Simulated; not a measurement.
# TiSe2 (1T monolayer type, one sheet): Wannier inputs, tried as typed

Which of these Wannier inputs for TiSe2 (1T monolayer type, one sheet) end well? Each is run as it stands.

Computed with an electronic-structure code (plane waves, PAW; the settings change from run to run, as each input shows, unless a step's input says otherwise).

## Step 1: The system as given

The structure is trigonal, space group P-3m1 (No. 164). The conventional cell has a = 3.556 Å, b = 3.556 Å, c = 30.490 Å, α = 90.00°, β = 90.00°, γ = 120.00°. Ti (site symmetry -3m) is surrounded by 6 Se at 2.55 Å. Se (site symmetry 3m) has 3 Ti at 2.55 Å as nearest neighbours.

Coordinates:

```cif
data_structure
_symmetry_space_group_name_H-M 'P 1'
_symmetry_Int_Tables_number 1
_cell_length_a 3.5565
_cell_length_b 3.5565
_cell_length_c 30.4903
_cell_angle_alpha 90.000
_cell_angle_beta 90.000
_cell_angle_gamma 120.000
_cell_volume 333.99
loop_
_atom_site_label
_atom_site_type_symbol
_atom_site_fract_x
_atom_site_fract_y
_atom_site_fract_z
_atom_site_occupancy
Ti1 Ti 0.00000 0.00000 0.29518 1
Se1 Se 0.33333 0.66667 0.34501 1
Se2 Se 0.66667 0.33333 0.24534 1
```

Cell and atoms come from an earlier r2SCAN relaxation. No spin polarisation is used; should the compound be magnetic, its bands and low-energy spectrum would differ. The cell holds one sheet and vacuum, and is periodic in the plane alone; ε, where given, is a mean over the whole height of the cell, so ε₂ and ε₁ − 1 scale inversely with that height and aren't the sheet's own values.

## Step 2: Try 1

input.yaml

```yaml
crystal:
  lattice:
    - [3.5564983497, 0.0, 0.0]
    - [-1.7782491748, 3.0800179194, 0.0]
    - [0.0, 0.0, 30.4902849928]
  atoms:
    - { symbol: Ti, position: [0.0, 0.0, 0.2951759881] }
    - { symbol: Se, position: [0.3333333333, 0.6666666667, 0.3450125323] }
    - { symbol: Se, position: [0.6666666667, 0.3333333333, 0.2453394438] }
  periodic: [true, true, false]
kpoints:
  mp_grid: { grid: [6, 6, 1] }
  band_path:
    path:
      - [0, 0, 0]
      - [0.5, 0, 0]
      - [0.3333333333333, 0.3333333333333, 0]
      - [0, 0, 0]
    npoints: 10
hamiltonian:
  xc: pbe
scf:
  occupations: { method: fermi_dirac, width: 0.02 }
  n_extra_bands: 6
output:
  forces: false
  stress: false
  eigenvalues: true
  wannier:
    kmesh: [6, 6, 1]
    projections: [{ species: Ti, l: d, shell: 3 }]
    minimise: true
    write_hr: true
    conv_tol: 1.0e-08
    max_iter: 1000
```

On the command line:

```
> dft run input.yaml --threads 4 --pin off --max-ram 5529MiB --backend cpu --events-out ev --progress --plain --runs-dir out
```

The log of the run, shortened:

```text
Warning: RAYON_NUM_THREADS=4 ignored (pool sized by the plan → 4); use --threads N
scf.n_extra_bands = 6 over 22 filled bands (N_el = 44.0): the run solves 28 bands
[...]
Pseudopotentials: kind: paw
Pseudopotential: Ti, paw, valence charge 12, recommended cutoff 420 eV (normal), Ti.paw
Pseudopotential: Se, paw, valence charge 16, recommended cutoff 420 eV (normal), Se.paw
Functional definition: PBE
[...]
Crystal: 3 atoms, lattice volume = 333.993 Å³
Basis set: ecut = 420 eV, 6455 PW (Γ)
Bands: 28, of which v1, the nominal top of the filled ones, is band 22 counted from 1 (21 counted from 0)
Symmetry: 12 space group operations
Space group: P-3m1 (ITA 164), of the structure as read, at distance tolerance 6.9e-5 Å
k-points: 7 of 36
[...]
SCF iter   1: F=—  HF=-13441.174763 eV  |F-HF|=—  |Δ(HF+E_count)|=         —  Δρ=8.19e-4  dr2=1.98e-3  ethr=1.77e-3  ⟨swp⟩=12.9  Hψ=1166  notcnv=0
[...]
SCF iter   7: F=-13441.172307 eV  HF=-13441.172307 eV  |F-HF|=2.34e-9  |Δ(HF+E_count)|=   4.08e-8  Δρ=9.06e-7  dr2=3.33e-9  ethr=2.27e-10  ⟨swp⟩=3.7  Hψ=452  notcnv=0
[...]
NSCF: frozen V_eff on 31 k-points
NSCF: frozen V_eff on 10 k-points
WARN: eigensolver did not converge (k=0): 2 band(s) unlocked after 20 sweeps at ethr=1.26e-12 eV (storage-precision floor; scheduled 1.00e-12 eV) (lowest unlocked band 26, counted from 0; max residual 2.04e-3 eV among the unlocked bands, 2.04e-3 eV over every band; other slots of this [...]
WARN: eigensolver did not converge in 10 slots of this pass, the one above among them; of largest residual over every band (k=3): 1 band(s) unlocked (lowest unlocked band 27, counted from 0; max residual 2.67e-1 eV among the unlocked bands, 2.67e-1 eV over every band); of lowest unlocked [...]
the Wannier pass solved 10 of the 36 points of its mesh, and has the states at the others by symmetry: states obtained by the crystal's operations at points that were solved too leave a residual of 3.07e-13 eV (read by the count's bands and the next), within 6.67e-6 eV
NSCF: frozen V_eff on 10 k-points
the Wannier pass solved 10 of the 36 points of its mesh, and has the states at the others by symmetry: states obtained by the crystal's operations at points that were solved too leave a residual of 4.08e-13 eV (read by the count's bands and the next), within 6.67e-6 eV
SCF converged after 7 iterations
Free energy (F): -13441.172307 eV
[...]
E sigma→0 (E₀):  -13441.171190 eV
Entropy (-TS):   -0.002235 eV (-0.745 meV/atom)
Fermi energy:    -5.328040 eV
[...]
--- Band table (eV; the first three rows and the last of 7) ---
[...]
Wannier search: line search 1 of at most 1000: gauge-dependent spread (as the search counts it) 0.0981844 Å², largest recent change 2.6e-2 Å² and fall left 7.8e-6 Å² against conv_tol 1.0e-8 Å², 0 stops escaped
```

Run time: 5.8 s. Hardware: 4 threads of Arm Neoverse V2, shared host; peak memory 0.62 GiB.

The run ended, but the log doubts its result. The cause: the eigensolver left some bands unconverged. The analysis is set aside.

## Step 3: Try 2

Edit input.yaml of step 2 so:

```diff
@@ -30,3 +30,3 @@
     kmesh: [6, 6, 1]
-    projections: [{ species: Ti, l: d, shell: 3 }]
+    projections: [{ species: Ti, l: d, shell: 3 }, { species: Se, l: p, shell: 4 }]
     minimise: true
@@ -35 +35,5 @@
     max_iter: 1000
+  write_density: true
+  write_potential: true
+  elf: true
+  volumetric_format: npy
```

On the command line:

```
> dft run input.yaml --threads 4 --pin off --max-ram 5529MiB --backend cpu --events-out ev --progress --plain --runs-dir out
```

The log of the run, shortened:

```text
Warning: RAYON_NUM_THREADS=4 ignored (pool sized by the plan → 4); use --threads N
scf.n_extra_bands = 6 over 22 filled bands (N_el = 44.0): the run solves 28 bands
[...]
Pseudopotentials: kind: paw
Pseudopotential: Ti, paw, valence charge 12, recommended cutoff 420 eV (normal), Ti.paw
Pseudopotential: Se, paw, valence charge 16, recommended cutoff 420 eV (normal), Se.paw
Functional definition: PBE
[...]
Crystal: 3 atoms, lattice volume = 333.993 Å³
Basis set: ecut = 420 eV, 6455 PW (Γ)
Bands: 28, of which v1, the nominal top of the filled ones, is band 22 counted from 1 (21 counted from 0)
Symmetry: 12 space group operations
Space group: P-3m1 (ITA 164), of the structure as read, at distance tolerance 6.9e-5 Å
k-points: 7 of 36
[...]
SCF iter   1: F=—  HF=-13441.174763 eV  |F-HF|=—  |Δ(HF+E_count)|=         —  Δρ=8.19e-4  dr2=1.98e-3  ethr=1.77e-3  ⟨swp⟩=12.9  Hψ=1166  notcnv=0
[...]
SCF iter   7: F=-13441.172307 eV  HF=-13441.172307 eV  |F-HF|=2.34e-9  |Δ(HF+E_count)|=   4.08e-8  Δρ=9.06e-7  dr2=3.33e-9  ethr=2.27e-10  ⟨swp⟩=3.7  Hψ=452  notcnv=0
[...]
NSCF: frozen V_eff on 31 k-points
NSCF: frozen V_eff on 10 k-points
WARN: eigensolver did not converge (k=0): 2 band(s) unlocked after 20 sweeps at ethr=1.26e-12 eV (storage-precision floor; scheduled 1.00e-12 eV) (lowest unlocked band 26, counted from 0; max residual 2.04e-3 eV among the unlocked bands, 2.04e-3 eV over every band; other slots of this [...]
WARN: eigensolver did not converge in 10 slots of this pass, the one above among them; of largest residual over every band (k=3): 1 band(s) unlocked (lowest unlocked band 27, counted from 0; max residual 2.67e-1 eV among the unlocked bands, 2.67e-1 eV over every band); of lowest unlocked [...]
the Wannier pass solved 10 of the 36 points of its mesh, and has the states at the others by symmetry: states obtained by the crystal's operations at points that were solved too leave a residual of 3.07e-13 eV (read by the count's bands and the next), within 6.67e-6 eV
NSCF: frozen V_eff on 10 k-points
the Wannier pass solved 10 of the 36 points of its mesh, and has the states at the others by symmetry: states obtained by the crystal's operations at points that were solved too leave a residual of 1.87e-13 eV (read by the count's bands and the next), within 6.67e-6 eV
WARN: The output density's exchange-correlation potential varies sharply where the density is thin. Do not read a vacuum level from v_tot or v_xc, or from such a field of the output density. On a cell that repeats whose density bears no net charge and no dipole along the vacuum's axis use [...]
SCF converged after 7 iterations
Free energy (F): -13441.172307 eV
[...]
E sigma→0 (E₀):  -13441.171190 eV
Entropy (-TS):   -0.002235 eV (-0.745 meV/atom)
Fermi energy:    -5.328040 eV
[...]
--- Band table (eV; the first three rows and the last of 7) ---
[...]
Wannier search: line search 1 of at most 1000: gauge-dependent spread (as the search counts it) 0.7302349 Å², largest recent change 1.2e-1 Å² and fall left 3.4e-5 Å² against conv_tol 1.0e-8 Å², 0 stops escaped
WARN: <dir> 80 periodic images of 80 elements of H(R) lie 4.88e-4 to 1.95e-3 Å beyond their element's nearest image, near the 9.77e-4 Å window within which an element is shared among its images; whether they share it moves the interpolated H(k) by 2.0e-3 eV (Frobenius norm, root mean [...]
```

Wall time 7 s (4 threads of Arm Neoverse V2, shared host); peak memory 0.64 GiB.

The run ended, but the log doubts its result. The cause: the eigensolver left some bands unconverged. The analysis is set aside.

## Step 4: Summary

| try | settings | ended | fault | time |
| --- | --- | --- | --- | --- |
| 1 | PBE, 5 functions, 6×6×1 | ended with warnings | the eigensolver left some bands unconverged | 5.8 s |
| 2 | PBE, 11 functions, 6×6×1 | ended with warnings | the eigensolver left some bands unconverged | 7 s |

**Reading.** 2 ended with warnings. No run passed without a fault or warning, so no result is quoted.
